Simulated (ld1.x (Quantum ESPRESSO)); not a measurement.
# Hg: generating and testing a PAW potential

Task: generate the file, and judge it by its errors in other configurations, its logarithmic derivatives, its ghosts and its cutoff.

Method: ld1.x (Quantum ESPRESSO) 7.5, PBEsol, scalar-relativistic.

### Step 1. The atom and the settings

The settings as typed:

```json
{
 "element": "mercury (Hg, Z = 80)",
 "type": "PAW",
 "frozen core": "[Kr] 4d10 4f14",
 "valence charge": "20",
 "reference configuration": "5s2 5p6 5d10 6s2 6p0",
 "partial waves": "5s (bound): rcut 1.55, rcutus 1.65 bohr; 6s (bound): rcut 1.55, rcutus 1.65 bohr; 5p (bound): rcut 1.35, rcutus 1.45 bohr; 6p (bound, empty): rcut 1.35, rcutus 1.45 bohr; 5d (bound): rcut 1.60, rcutus 1.80 bohr; 5d channel at 0.3 Ry: rcut 1.60, rcutus 1.80 bohr",
 "local potential": "all-electron potential smoothed inside 1.10 bohr (lloc = -2)",
 "core correction": "Bessel-smoothed model core inside 1.40 bohr",
 "augmentation charge": "PSQ, inside the norm-conserving radii"
}
```

The nodes and maxima of the atom's own shells, from an earlier all-electron run, set the scale for the radii.

All-electron outer shells of the reference configuration (PBEsol, scalar-relativistic, ld1.x):

```tsv
shell	level (eV)	outermost node (bohr)	outermost maximum (bohr)
4d	-348.59	0.20	0.40
5s	-118.25	0.47	0.82
4f	-95.96	–	0.37
5p	-66.53	0.51	0.93
5d	-9.88	0.55	1.17
6s	-6.87	1.08	2.21
6p	-0.99	1.28	3.26
```

### Step 2. Generating the potential

Hg.in

```
 &input
   title='Hg', zed=80., rel=1, dft='PBESOL', iswitch=3,
   config='[Xe] 4f14 5d10 6s2 6p0',
   nld=3, rlderiv=1.95, eminld=-11.0, emaxld=5.0, deld=0.04
 /
 &inputp
   pseudotype=3, lpaw=.true., tm=.true., lloc=-2, rcloc=1.10,
   nlcc=.true., new_core_ps=.true., rcore=1.40,
   which_augfun='PSQ', rmatch_augfun_nc=.true.,
   file_pseudopw='Hg.UPF', file_wfcaegen='ae.wfc', file_wfcncgen='nc.wfc', file_beta='beta', file_chi='chi', file_wfcusgen='us.wfc'
 /
6
5S  1  0   2.00   0.00  1.55  1.65  0.0
6S  2  0   2.00   0.00  1.55  1.65  0.0
5P  2  1   6.00   0.00  1.35  1.45  0.0
6P  3  1   0.00   0.00  1.35  1.45  0.0
5D  3  2  10.00   0.00  1.60  1.80  0.0
5D  3  2   0.00   0.30  1.60  1.80  0.0
 &test
   configts(1)='5s2 5p6 5d10 6s2 6p0'
 /
```

Started as:

```sh
ld1.x < Hg.in > Hg.out
```

What the program wrote to Hg.out (without the banner and most projector matrices):

```text
     Program LD1 v.7.5
     --------------------------- All-electron run ----------------------------

     Hg
     scalar relativistic calculation

     atomic number is 80.00
     dft =PBESOL   lsd =0 sic =0 latt =0  beta=0.20 tr2=1.0E-14
     Exchange-correlation= PBESOL
                           (   1   4  10   8   0   0   0)
     mesh =1279 r(mesh) =  98.78773 a.u. xmin = -7.00 dx = 0.01250
     1 Ry =  13.60569312 eV, c = 137.03599908

     n l     nl                  e(Ry)          e(Ha)          e(eV)
     1 0     1S 1( 2.00)     -6112.0823     -3056.0411    -83159.1160
     2 0     2S 1( 2.00)     -1083.2697      -541.6348    -14738.6350
     2 1     2P 1( 6.00)      -934.0838      -467.0419    -12708.8578
     3 0     3S 1( 2.00)      -257.0488      -128.5244     -3497.3267
     3 1     3P 1( 6.00)      -213.9582      -106.9791     -2911.0493
     4 0     4S 1( 2.00)       -56.4916       -28.2458      -768.6071
     4 1     4P 1( 6.00)       -42.3662       -21.1831      -576.4209
     3 2     3D 1(10.00)      -168.6479       -84.3239     -2294.5714
     5 0     5S 1( 2.00)        -8.6910        -4.3455      -118.2468
     5 1     5P 1( 6.00)        -4.8900        -2.4450       -66.5325
     4 2     4D 1(10.00)       -25.6211       -12.8105      -348.5925
     4 3     4F 1(14.00)        -7.0528        -3.5264       -95.9583
     5 2     5D 1(10.00)        -0.7261        -0.3631        -9.8792
     6 0     6S 1( 2.00)        -0.5046        -0.2523        -6.8660
     6 1     6P 1( 0.00)        -0.0728        -0.0364        -0.9906

     final scf error:  3.7E-15 reached in  35 iterations

     Etot =  -39234.697966 Ry,  -19617.348983 Ha, -533815.260292 eV

     Ekin =   44053.370571 Ry,   22026.685286 Ha,  599376.641028 eV
     Encl =  -97767.839359 Ry,  -48883.919680 Ha,-1330199.219623 eV
     Eh   =   15209.693376 Ry,    7604.846688 Ha,  206938.420565 eV
     Exc  =    -729.922553 Ry,    -364.961277 Ha,   -9931.102262 eV

     normalization and overlap integrals

     s(1S/1S) =  1.000000  <r> =   0.0166  <r2> =    0.0004  r(max) =   0.0102
     s(2S/2S) =  1.000000  <r> =   0.0699  <r2> =    0.0058  r(max) =   0.0589
     s(2P/2P) =  1.000000  <r> =   0.0633  <r2> =    0.0049  r(max) =   0.0488
     s(3S/3S) =  1.000000  <r> =   0.1807  <r2> =    0.0373  r(max) =   0.1662
     s(3P/3P) =  1.000000  <r> =   0.1822  <r2> =    0.0385  r(max) =   0.1662
     s(4S/4S) =  1.000000  <r> =   0.3993  <r2> =    0.1799  r(max) =   0.3746
     s(4P/4P) =  1.000000  <r> =   0.4256  <r2> =    0.2058  r(max) =   0.3938
     s(3D/3D) =  1.000000  <r> =   0.1651  <r2> =    0.0319  r(max) =   0.1361
     s(5S/5S) =  1.000000  <r> =   0.9010  <r2> =    0.9108  r(max) =   0.8232
     s(5P/5P) =  1.000000  <r> =   1.0394  <r2> =    1.2220  r(max) =   0.9328
     s(4D/4D) =  1.000000  <r> =   0.4490  <r2> =    0.2329  r(max) =   0.4037
     s(4F/4F) =  1.000000  <r> =   0.4826  <r2> =    0.2811  r(max) =   0.3653
     s(5D/5D) =  1.000000  <r> =   1.5000  <r2> =    2.6897  r(max) =   1.1682
     s(6S/6S) =  1.000000  <r> =   2.6813  <r2> =    8.2718  r(max) =   2.2100
     s(6P/6P) =  1.000000  <r> =   4.5556  <r2> =   25.2674  r(max) =   3.2559

     ------------------------ End of All-electron run ------------------------

     --------------------- Generating PAW atomic setup --------------------

      Generating local potential from pseudized AE potential:
      Matching radius rcloc =   1.1000
      Enforcing V''(0)=0 (lloc=-2)

      Local pseudo, rcloc= 1.097 Estimated cut-off energy=    26.30 Ry

      Computing core charge for nlcc:

       r > 1.41 : true rho core
      Core charge pseudized with two Bessel functions
      Integrated core pseudo-charge :   1.88
      Wfc-us  5S rcutus= 1.637  Estimated cut-off energy=    21.48 Ry
      Wfc-us  6S rcutus= 1.637  Estimated cut-off energy=    43.53 Ry
      Wfc-us  5P rcutus= 1.445  Estimated cut-off energy=    40.24 Ry
      Wfc-us  6P rcutus= 1.445  Estimated cut-off energy=    69.76 Ry
      Wfc-us  5D rcutus= 1.809  Estimated cut-off energy=    35.66 Ry
      Wfc-us  5D rcutus= 1.809  Estimated cut-off energy=    42.46 Ry

     Required augmentation: PSQ   radius:    1.800000

     Q pseudized with Bessel functions
     Expected ecutrho=     186.5200 due to l1=  1   l2=  1

     Estimated PAW energy =-1000.601299 Ryd

     The PAW screened D coefficients
    10.80074     9.40861     0.00000     0.00000     0.00000     0.00000
     9.40861     5.90442     0.00000     0.00000     0.00000     0.00000
     0.00000     0.00000     4.49286     1.22985     0.00000     0.00000
     0.00000     0.00000     1.22985     0.27414     0.00000     0.00000
     0.00000     0.00000     0.00000     0.00000     0.29619     0.25191
     0.00000     0.00000     0.00000     0.00000     0.25191     0.20516

     The PAW descreened D coefficients (US)
     5.47674     0.21129     0.00000     0.00000     0.00000     0.00000
     0.21129    -1.10446     0.00000     0.00000     0.00000     0.00000
     0.00000     0.00000     1.24356    -0.36844     0.00000     0.00000
     0.00000     0.00000    -0.36844    -0.30603     0.00000     0.00000
     0.00000     0.00000     0.00000     0.00000     3.08622    11.17378
     0.00000     0.00000     0.00000     0.00000    11.17378     2.17198

     ------------------- End of pseudopotential generation -------------------

     [... the all-electron block is printed once more ...]


     Computing logarithmic derivative in   1.93817
     Message from routine run_pseudo:
     Warning: convergence not achieved
     Computing logarithmic derivative in   1.93817
     Computing the partial wave expansion
     R is outside the sphere for l=    0 j= 0.00
     R is outside the sphere for l=    0 j= 0.00
     R is outside the sphere for l=    1 j= 0.00
     R is outside the sphere for l=    1 j= 0.00
     R is outside the sphere for l=    2 j= 0.00
     R is outside the sphere for l=    2 j= 0.00

     ---------------------- Testing the pseudopotential ----------------------

     Hg
     scalar relativistic calculation

     atomic number is 80.00   valence charge is 20.00
     dft = SLA  PW   PSX  PSC   lsd =0 sic =0 latt =0  beta=0.20 tr2=1.0E-14
     mesh =1279 r(mesh) =  98.78773 xmin = -7.00 dx = 0.01250

     n l     nl             e AE (Ry)        e PS (Ry)    De AE-PS (Ry)
     1 0     5S   1( 2.00)       -8.69098       -8.69091       -0.00008
     2 1     5P   1( 6.00)       -4.89005       -4.88999       -0.00006
     3 2     5D   1(10.00)       -0.72611       -0.72608       -0.00003
     2 0     6S   1( 2.00)       -0.50464       -0.50463       -0.00001
     3 1     6P   1( 0.00)       -0.07281       -0.07280       -0.00001

     eps = 1.4E-13  iter =201

     Etot =  -39234.697966 Ry,  -19617.348983 Ha, -533815.260292 eV
     Etotps = -1000.601325 Ry,    -500.300663 Ha,  -13613.874570 eV

     Ekin =     514.080046 Ry,     257.040023 Ha,    6994.415347 eV
     Encl =   -1047.659287 Ry,    -523.829643 Ha,  -14254.130750 eV
     Ehrt =     262.900723 Ry,     131.450361 Ha,    3576.946557 eV
     Ecxc =    -729.922808 Ry,    -364.961404 Ha,   -9931.105724 eV
     (Ecc =      -2.206112 Ry,      -1.103056 Ha,     -30.015681 eV)

     ---------------------- End of pseudopotential test ----------------------
```

Run time: 3.2 s. Hardware: 1 thread of Neoverse-V1, shared host. (Generation and the later configuration tests together.)

All-electron and pseudo partial waves u(r) = r·R(r), from the program's wave files:

```csv
r (bohr),5d AE,5d PS,5s AE,5s PS
0.090,0.2878,0.0014,0.1730,0.2660
0.180,0.0475,0.0106,0.2298,0.5196
0.270,-0.3400,0.0346,-0.5793,0.7490
0.360,-0.4337,0.0779,-0.6354,0.9444
0.450,-0.2808,0.1422,-0.1320,1.0981
0.540,-0.0220,0.2262,0.4654,1.2053
0.630,0.2462,0.3257,0.9197,1.2642
0.720,0.4768,0.4340,1.1772,1.2761
0.810,0.6537,0.5430,1.2660,1.2451
0.900,0.7767,0.6445,1.2371,1.1776
0.990,0.8529,0.7310,1.1378,1.0817
1.080,0.8914,0.7966,1.0044,0.9666
1.170,0.9015,0.8383,0.8611,0.8416
1.260,0.8908,0.8555,0.7225,0.7154
1.350,0.8657,0.8503,0.5966,0.5953
1.440,0.8312,0.8270,0.4865,0.4868
1.530,0.7908,0.7911,0.3930,0.3931
1.620,0.7472,0.7481,0.3149,0.3149
1.710,0.7024,0.7026,0.2509,0.2509
1.800,0.6576,0.6576,0.1989,0.1989
1.890,0.6137,0.6137,0.1570,0.1570
1.980,0.5714,0.5714,0.1235,0.1235
2.070,0.5309,0.5309,0.0969,0.0969
2.160,0.4927,0.4927,0.0758,0.0758
2.250,0.4566,0.4566,0.0592,0.0592
2.340,0.4228,0.4228,0.0462,0.0462
```

### Step 3. Transferability test

Hg.test.in

```
 &input
   title='Hg', zed=80., rel=1, dft='PBESOL', iswitch=2,
   config='[Xe] 4f14 5d10 6s2 6p0'
 /
 &test
   file_pseudo='Hg.UPF', nconf=8,
   configts(1)='5s2 5p6 5d10 6s2 6p0',
   configts(2)='5s2 5p6 5d10 6s1 6p0',
   configts(3)='5s2 5p6 5d10 6s0 6p0',
   configts(4)='5s2 5p6 5d9 6s0 6p0',
   configts(5)='5s2 5p6 5d9 6s2 6p0',
   configts(6)='5s1 5p6 5d10 6s2 6p0',
   configts(7)='5s2 5p6 5d8 6s0 6p0',
   configts(8)='5s2 5p5 5d10 6s2 6p0'
 /
```

Started as:

```sh
ld1.x < Hg.test.in > Hg.test.out
```

Hg.test.out, the pseudopotential blocks, each with the warnings that came before it:

```text
     Warning: convergence not achieved
     ---------------------- Testing the pseudopotential ----------------------

     Hg
     scalar relativistic calculation

     atomic number is 80.00   valence charge is 20.00
     dft =SLA  PW   PSX  PSC   lsd =0 sic =0 latt =0  beta=0.20 tr2=1.0E-14
     mesh =1279 r(mesh) =  98.78773 xmin = -7.00 dx = 0.01250

     n l     nl             e AE (Ry)        e PS (Ry)    De AE-PS (Ry)
     1 0     5S   1( 2.00)       -8.69098       -8.69091       -0.00008
     2 1     5P   1( 6.00)       -4.89005       -4.88999       -0.00006
     3 2     5D   1(10.00)       -0.72611       -0.72608       -0.00003
     2 0     6S   1( 2.00)       -0.50464       -0.50463       -0.00001
     3 1     6P   1( 0.00)       -0.07281       -0.07280       -0.00001

     eps = 2.3E-12  iter =201

     Etot =  -39234.697965 Ry,  -19617.348983 Ha, -533815.260291 eV
     Etotps = -1000.601325 Ry,    -500.300663 Ha,  -13613.874572 eV

     Ekin =     514.080047 Ry,     257.040023 Ha,    6994.415359 eV
     Encl =   -1047.659288 Ry,    -523.829644 Ha,  -14254.130766 eV
     Ehrt =     262.900723 Ry,     131.450362 Ha,    3576.946560 eV
     Ecxc =    -729.922808 Ry,    -364.961404 Ha,   -9931.105724 eV
     (Ecc =      -2.206112 Ry,      -1.103056 Ha,     -30.015681 eV)

     ---------------------- End of pseudopotential test ----------------------
```

7 tests gave no usable energy difference (5s2 5p6 5d10 6s1 6p0; 5s2 5p6 5d10 6s0 6p0; 5s2 5p6 5d9 6s0 6p0; 5s2 5p6 5d9 6s2 6p0; others); the test run stopped with "negative rho".

### Step 4. Scattering by logarithmic derivatives

Taken from the files of the generation run. The phase is arctan(r·u′/u) with u = r·R, unwrapped, with energies in Ry. A pole is an energy at which the radial function vanishes at the test radius. The pseudo phase is shifted by a multiple of π to meet the all-electron one at the reference energy. Levels narrower than the energy grid can be missing from the poles. The last column is the largest difference on the grid between −1 and +1 Ry.

```tsv
channel	radius (bohr)	reference (Ry)	poles AE	poles PS	window around the reference with phases within 0.05 rad (Ry)	largest difference near zero (rad)
s	1.94	-0.50	-8.58	-8.58	the whole range	0.005
p	1.94	-0.07	-4.56	-4.56	the whole range	0.000
d	1.94	-0.73	0.53	0.53	the whole range	0.000
```

Phases (rad) along the scan:

```csv
E (Ry),s AE,s PS,d AE,d PS
-11.00,1.386,1.386,1.411,1.411
-10.52,1.377,1.377,1.408,1.408
-10.04,1.363,1.363,1.403,1.403
-9.56,1.338,1.337,1.399,1.399
-9.08,1.245,1.244,1.394,1.394
-8.60,-1.554,-1.554,1.389,1.388
-8.12,-1.709,-1.709,1.383,1.382
-7.64,-1.742,-1.742,1.376,1.376
-7.16,-1.760,-1.761,1.368,1.368
-6.68,-1.776,-1.776,1.360,1.360
-6.20,-1.790,-1.790,1.350,1.350
-5.72,-1.804,-1.805,1.339,1.339
-5.24,-1.820,-1.821,1.326,1.325
-4.76,-1.838,-1.839,1.309,1.309
-4.28,-1.859,-1.859,1.289,1.289
-3.80,-1.884,-1.884,1.263,1.263
-3.32,-1.915,-1.915,1.227,1.227
-2.84,-1.954,-1.954,1.174,1.174
-2.36,-2.006,-2.006,1.086,1.086
-1.88,-2.077,-2.078,0.909,0.909
-1.40,-2.182,-2.182,0.427,0.426
-0.92,-2.348,-2.348,-0.674,-0.674
-0.44,-2.625,-2.625,-1.258,-1.258
0.04,-3.072,-3.073,-1.466,-1.465
0.52,-3.600,-3.603,-1.569,-1.569
1.00,-3.991,-3.995,-1.634,-1.634
1.48,-4.225,-4.231,-1.684,-1.684
1.96,-4.368,-4.374,-1.727,-1.728
2.44,-4.461,-4.468,-1.769,-1.769
2.92,-4.526,-4.535,-1.813,-1.814
3.40,-4.574,-4.585,-1.865,-1.865
3.88,-4.612,-4.625,-1.929,-1.930
4.36,-4.642,-4.659,-2.016,-2.018
4.84,-4.668,-4.689,-2.144,-2.150
```

### Step 5. Plane-wave convergence, by spherical Bessel functions

A separate test, outside the generator: the pseudo-atom's Hamiltonian at the reference potential is diagonalised in spherical Bessel functions j_l(qr) that vanish at 20 bohr, with q² up to the cutoff.

All-electron valence levels (Ry): 5s -8.6910, 6s -0.5046, 5p -4.8900, 6p -0.0728, 5d -0.7261. The lowest levels of each channel (Ry) by cutoff; the last column sums, over occupied levels, occupation times the distance from the level at 400 Ry. A positive value at high cutoff is not a bound level.

```csv
cutoff (Ry),s #1,s #2,p #1,p #2,d #1,f #1,Σ f·Δε (mRy)
8,-8.2782,-0.3187,-3.1768,-0.0113,-0.0034,0.1159,18706.2
12,-8.5861,-0.3833,-4.1008,-0.0330,-0.2949,0.1159,9501.6
18,-8.6813,-0.4415,-4.6652,-0.0532,-0.6132,0.1159,2625.5
25,-8.6899,-0.4774,-4.8434,-0.0635,-0.7070,0.1159,529.0
35,-8.6905,-0.5022,-4.8864,-0.0692,-0.7255,0.1159,34.8
40,-8.6909,-0.5042,-4.8887,-0.0704,-0.7256,0.1159,15.9
50,-8.6910,-0.5044,-4.8893,-0.0723,-0.7260,0.1159,7.6
60,-8.6910,-0.5046,-4.8897,-0.0727,-0.7261,0.1159,4.0
80,-8.6911,-0.5047,-4.8901,-0.0728,-0.7261,0.1159,0.9
100,-8.6911,-0.5047,-4.8901,-0.0728,-0.7261,0.1159,0.6
400,-8.6911,-0.5047,-4.8902,-0.0728,-0.7262,0.1159,0.0
```

The sum stays within 10 mRy from 50 Ry and within 1 mRy from 80 Ry. The sum leaves out empty levels, which can need more. Ghost test: no level below the all-electron spectrum of its channel (s, p, d, f tested).

### Step 6. Results

| quantity | value |
| --- | --- |
| cutoffs for 10 and 1 mRy, occupied levels | 50 Ry and 80 Ry |
| bound ghosts | none found |
| configuration tests | no usable energy difference |
| largest phase difference near zero energy, channels read | 0.005 rad |
| lowest eigenvalue of the overlap (Bessel basis) | 0.096 (s) |
| density cutoff estimated by the generator | 187 Ry |

What this shows: The test run broke off, so later configurations gave nothing; no test gave an energy difference. It counts as of middling hardness, with 50 Ry needed at the looser tolerance. It is free of bound ghosts as far as tested. Near zero energy the phases of the channels with partial waves agree within 0.005 rad. 
